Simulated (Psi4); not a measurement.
# BH2Br− (SMILES [BH2-]Br): levels of theory compared

Aim: a comparison of 4 runs (UB3LYP/6-31G*, UMP2/pcseg-1, UMP3/aug-pcseg-1) of BH2Br−. 

Program for the calculation: Psi4 1.11.

## Step 1: The system as given

BH2Br−: 4 atoms, total charge -1, spin state doublet. As SMILES, `[BH2-]Br`. Geometry: relaxed at GFN2-xTB.

Bond lengths: B1–Br2 2.076 Å, B1–H3 1.213 Å, B1–H4 1.213 Å. Angles: Br2–B1–H3 109.1°, Br2–B1–H4 109.1°, H3–B1–H4 115.9°.

## Step 2: Energy and gradient at UB3LYP/6-31G(d) (Cartesian functions) (run 1)

job.inp reads:

```
memory 1.6 GB

molecule system {
  -1 2
  B     -0.380570     0.148840     0.001750
  Br     1.540060     0.580870     0.661540
  H     -0.770230    -0.861690     0.547550
  H     -0.389260     0.131980    -1.210840
  symmetry c1
}

set {
  basis 6-31G*
  reference uks
  puream false
  e_convergence 1e-09
  d_convergence 1e-08
  scf_type pk
  dft_radial_points 99
  dft_spherical_points 590
  maxiter 200
}

energy_value, wavefunction = gradient("b3lyp", return_wfn=True)
oeprop(wavefunction, "WIBERG_LOWDIN_INDICES", "LOWDIN_CHARGES", "QUADRUPOLE", title="B3LYP")
print_variables()
```

Launch:

```bash
$ psi4 job.inp job.out -n 1
```

job.out:

```text
[...]
  Running in c1 symmetry.
[...]
  Nuclear repulsion =   62.812559328775443
[...]
  Multiplicity = 2
[...]
  Nalpha       = 22
  Nbeta        = 21
[...]
    Number of basis functions: 54
[...]
   @UKS iter   1: -2599.52171553876360   -1.51674e+00   3.07909e-02 ADIIS/DIIS
[...]
   @UKS iter  12: -2599.94224584478707    1.81899e-12   3.94104e-09 DIIS
[...]
   @S^2 Observed:                7.520692986E-01
[...]
  @UKS Final Energy: -2599.94224584478707
   => Energetics <=
    Nuclear Repulsion Energy =             62.8125593287754427
    One-Electron Energy =               -3751.1026084499085300
    Two-Electron Energy =                1165.8096951404456831
    DFT Exchange-Correlation Energy =     -77.4618918640997691
    Empirical Dispersion Energy =           0.0000000000000000
    VV10 Nonlocal Energy =                  0.0000000000000000
    Total Energy =                      -2599.9422458447870667
[...]
  -Total Gradient:
     Atom            X                  Y                   Z
    ------   -----------------  -----------------  -----------------
       1        0.008280658985     0.007038314624     0.005756692103
       2       -0.009856964654    -0.003049737993    -0.003866911404
       3        0.001067518079    -0.001245038933    -0.002290545092
       4        0.000507589658    -0.002744926210     0.000399719608
[...]
 Multipole Moments:
 ------------------------------------------------------------------------------------
     Multipole            Electronic (a.u.)      Nuclear  (a.u.)        Total (a.u.)
 ------------------------------------------------------------------------------------
 L = 1.  Multiply by 2.5417464519 to convert [e a0] to [Debye]
 Dipole X            :          5.7268875           -4.2177217            1.5091659
 Dipole Y            :          2.2207721           -1.9050365            0.3157355
 Dipole Z            :          2.4943088           -1.9893109            0.5049979
 Magnitude           :                                                    1.6224344
 L = 2.  Multiply by 1.3450342976 to convert [e a0^2] to [Debye ang]
 Quadrupole XX       :       -111.2928725           82.3487244          -28.9441481
 Quadrupole XY       :        -26.6193554           25.2325724           -1.3867830
[...]
```

It took 14 s on 1 thread of Intel Xeon Platinum 8223CL at 3.00GHz (Skylake/Cascade Lake), shared host; peak memory 0.5 GiB.

## Step 3: Energy and gradient at UMP2/pcseg-1 (ZORA, density fitting, density fitting for correlation) (run 2)

input.json reads:

```json
{
 "schema_name": "qcschema_input",
 "schema_version": 1,
 "molecule": {
  "schema_name": "qcschema_molecule",
  "schema_version": 2,
  "symbols": ["B", "Br", "H", "H"],
  "geometry": [-0.71917307, 0.28126684, 0.00330702, 2.91029162, 1.09768521, 1.25012942, -1.45552375, -1.6283581, 1.03471954, -0.73559479, 0.24940605, -2.28815598],
  "molecular_charge": -1,
  "molecular_multiplicity": 2,
  "fix_com": true,
  "fix_orientation": true
 },
 "driver": "gradient",
 "model": {
  "method": "mp2",
  "basis": "pcseg-1"
 },
 "keywords": {
  "reference": "uhf",
  "scf_type": "df",
  "freeze_core": true,
  "mp2_type": "df",
  "relativistic": "zora"
 }
}
```

Launch:

```bash
$ psi4 --qcschema input.json -n 1 --memory 1600MB
```

stdout:

```text
[...]
  Running in c1 symmetry.
[...]
  Nuclear repulsion =   62.812559343780734
[...]
  Multiplicity = 2
[...]
  Nalpha       = 22
  Nbeta        = 21
[...]
    Number of basis functions: 51
[...]
   @DF-UHF iter   1: -2643.08219926122365   -2.19365e+00   9.95884e-03 DIIS/ADIIS
[...]
   @DF-UHF iter  17: -2643.20082801746230   -9.09495e-13   5.74608e-11 DIIS
[...]
   @S^2 Observed:                7.557577028E-01
[...]
    Orbital Energies [Eh]
    ---------------------
    Alpha Occupied:
       1A   -505.598272     2A    -67.114157     3A    -59.239994
       4A    -59.239528     5A    -59.239306     6A     -9.844824
       7A     -7.386018     8A     -7.334771     9A     -7.330934
      10A     -7.330257    11A     -2.933966    12A     -2.931828
      13A     -2.931377    14A     -2.926733    15A     -2.926724
      16A     -0.782273    17A     -0.464274    18A     -0.277173
      19A     -0.238514    20A     -0.207403    21A     -0.173637
      22A     -0.057972
    Alpha Virtual:
      23A      0.379078    24A      0.406903    25A      0.441682
[...]
  @DF-UHF Final Energy: -2643.20082801746230
   => Energetics <=
    Nuclear Repulsion Energy =             62.8222155604382948
    One-Electron Energy =               -3799.1948400223036515
    Two-Electron Energy =                1093.1717964444030713
    Total Energy =                      -2643.2008280174622996
  UHF NO Occupations:
  HONO-2 :   20  A 1.9994545
  HONO-1 :   21  A 1.9984617
[...]
 Multipole Moments:
 ------------------------------------------------------------------------------------
     Multipole            Electronic (a.u.)      Nuclear  (a.u.)        Total (a.u.)
 ------------------------------------------------------------------------------------
 L = 1.  Multiply by 2.5417464519 to convert [e a0] to [Debye]
 Dipole X            :        -96.8421004           96.0732228           -0.7688776
 Dipole Y            :        -39.0588431           38.4463645           -0.6124786
 Dipole Z            :        -43.0301634           42.5176284           -0.5125351
 Magnitude           :                                                    1.1086005
[...]
```

The result, in JSON:

```text
{
 "driver": "gradient",
 "model": {
  "method": "mp2",
  "basis": "pcseg-1"
 },
 "success": true,
 "return_result": [-0.0005664475577999987, 0.007029574548122922, 0.003835976273071192, -0.0025291195793446233, -0.0019223444334579422, -0.001644581849431154, 0.001835825681743594, -0.0017814496454157283, -0.002481418445724784, 0.001259741455401034, -0.0033257804692493377, 0.0002900240220847759],
 "properties": {
  "calcinfo_nbasis": 51,
  "calcinfo_nmo": 51,
  "calcinfo_nalpha": 22,
  "calcinfo_nbeta": 21,
  "calcinfo_natom": 4,
  "nuclear_repulsion_energy": 62.812559343780734,
  "return_energy": -2643.410539517473,
  "return_gradient": [-0.0005664475577999987, 0.007029574548122922, 0.003835976273071192, -0.0025291195793446233, -0.0019223444334579422, -0.001644581849431154, 0.001835825681743594, -0.0017814496454157283, -0.002481418445724784, 0.001259741455401034, -0.0033257804692493377, 0.0002900240220847759],
  "mp2_same_spin_correlation_energy": -0.052736099416429295,
  "mp2_opposite_spin_correlation_energy": -0.156967296400194,
  "mp2_singles_energy": -6.335356879186837e-27,
  "mp2_doubles_energy": -0.20970339581662328,
  "mp2_correlation_energy": -0.20970339581662328,
  "mp2_total_energy": -2643.410539517473
 }
}
```

It took 79 s on 1 thread of Intel Xeon Platinum 8223CL at 3.00GHz (Skylake/Cascade Lake), shared host; peak memory 0.4 GiB.

Run 3 isn't shown in full; the table further down has it.

## Step 4: The energy at UMP3/aug-pcseg-1 (sfX2C) (run 4)

bbrh2.inp reads:

```
memory 1.6 GB

molecule system {
  -1 2
  B     -0.380570     0.148840     0.001750
  Br     1.540060     0.580870     0.661540
  H     -0.770230    -0.861690     0.547550
  H     -0.389260     0.131980    -1.210840
}

set {
  basis aug-pcseg-1
  reference uhf
  scf_type pk
  freeze_core true
  mp_type conv
  relativistic x2c
}

energy('mp3')
```

Launch:

```bash
$ psi4 -i bbrh2.inp -o bbrh2.out -n 1
```

bbrh2.out:

```text
[...]
  Running in c1 symmetry.
[...]
  Nuclear repulsion =   62.812559328775443
[...]
  Multiplicity = 2
[...]
  Nalpha       = 22
  Nbeta        = 21
[...]
    Number of basis functions: 77
[...]
    WARNING: The X2C and Dirac Hamiltonians have substatially different eigenvalues!
             This is probably caused by the recontraction of the basis set.
[...]
   @UHF iter   1: -2622.61061446410849   -2.20738e+00   7.02493e-03 ADIIS/DIIS
[...]
   @UHF iter  14: -2622.74595800735824   -3.18323e-12   4.99083e-09 DIIS
[...]
   @S^2 Observed:                7.565342991E-01
[...]
    Orbital Energies [Eh]
    ---------------------
    Alpha Occupied:
       1A   -496.276635     2A    -66.793940     3A    -59.082271
       4A    -59.081837     5A    -59.081656     6A     -9.826177
       7A     -7.401412     8A     -7.351308     9A     -7.347631
      10A     -7.347024    11A     -2.951831    12A     -2.950019
      13A     -2.949506    14A     -2.945271    15A     -2.945259
      16A     -0.796306    17A     -0.475823    18A     -0.289802
      19A     -0.253559    20A     -0.221840    21A     -0.188619
      22A     -0.066312
    Alpha Virtual:
      23A      0.146574    24A      0.152874    25A      0.163405
[...]
  @UHF Final Energy: -2622.74595800735824
   => Energetics <=
    Nuclear Repulsion Energy =             62.8125593287754427
    One-Electron Energy =               -3778.0381127332057076
    Two-Electron Energy =                1092.4795953970717619
    Total Energy =                      -2622.7459580073582401
  UHF NO Occupations:
  HONO-2 :   20  A 1.9994434
  HONO-1 :   21  A 1.9981934
[...]
 Multipole Moments:
 ------------------------------------------------------------------------------------
     Multipole            Electronic (a.u.)      Nuclear  (a.u.)        Total (a.u.)
 ------------------------------------------------------------------------------------
 L = 1.  Multiply by 2.5417464519 to convert [e a0] to [Debye]
 Dipole X            :          5.8563847           -4.2177217            1.6386631
 Dipole Y            :          2.0809552           -1.9050365            0.1759187
 Dipole Z            :          2.4433463           -1.9893109            0.4540354
 Magnitude           :                                                    1.7094772
[...]
	SCS-MP2 Total Energy (a.u.)        : -2622.96380391887851
	SOS-MP2 Total Energy (a.u.)        : -2622.96169721112574
[...]
	SOS-PI-MP2 Total Energy (a.u.)     : -2622.97829253449208
[...]
	MP2 Total Energy (a.u.)            : -2622.96801733438406
[...]
	SCS-MP3 Total Energy (a.u.)        : -2622.96908217457985
[...]
	MP3 Total Energy (a.u.)            : -2622.98913035718851
[...]
```

It took 9.9 s on 1 thread of Intel Xeon Platinum 8223CL at 3.00GHz (Skylake/Cascade Lake), shared host; peak memory 0.44 GiB.

## Step 5: Overview of the runs

| run | level | integrals | integral approximation | Cartesian functions | energy (Eh) | HOMO energy (eV) | LUMO energy (eV) | ⟨S²⟩ | wall time |
| --- | --- | --- | --- | --- | --- | --- | --- | --- | --- |
| 1 | UB3LYP/6-31G* (Cartesian functions) | pk | none | yes | -2599.942246 | 1.95 | 5.74 | 0.752 | 14 s |
| 2 | UMP2/pcseg-1 (ZORA, density fitting, density fitting for correlation) | df | program's default | no | -2643.410540 | – | – | 0.756 | 79 s |
| 3 | UMP3/aug-pcseg-1 | pk | none | no | -2598.179282 | -1.80 | 3.99 | 0.757 | 9.9 s |
| 4 | UMP3/aug-pcseg-1 (sfX2C) | pk | none | no | -2622.989130 | -1.80 | 3.99 | 0.757 | 9.9 s |

## Step 6: Outcome

| quantity | value |
| --- | --- |
| run 4: total energy | -2622.98913 Eh |
| run 4: HOMO energy (Hartree–Fock orbitals) (highest over α and β) | -1.80 eV |
| run 4: LUMO energy (Hartree–Fock orbitals) (lowest over α and β) | 3.99 eV |
| run 4: correlation energy (10 core orbitals frozen) | -243.2 mEh |
| run 4: ⟨S²⟩ of the reference determinant | 0.757 |

Some runs of one species differ in core potentials or relativity; totals across that change don't compare. In run 1 the HOMO lies above zero, so the outermost electron may be held by the basis alone. All runs together took 1.9 min, the longest 79 s.
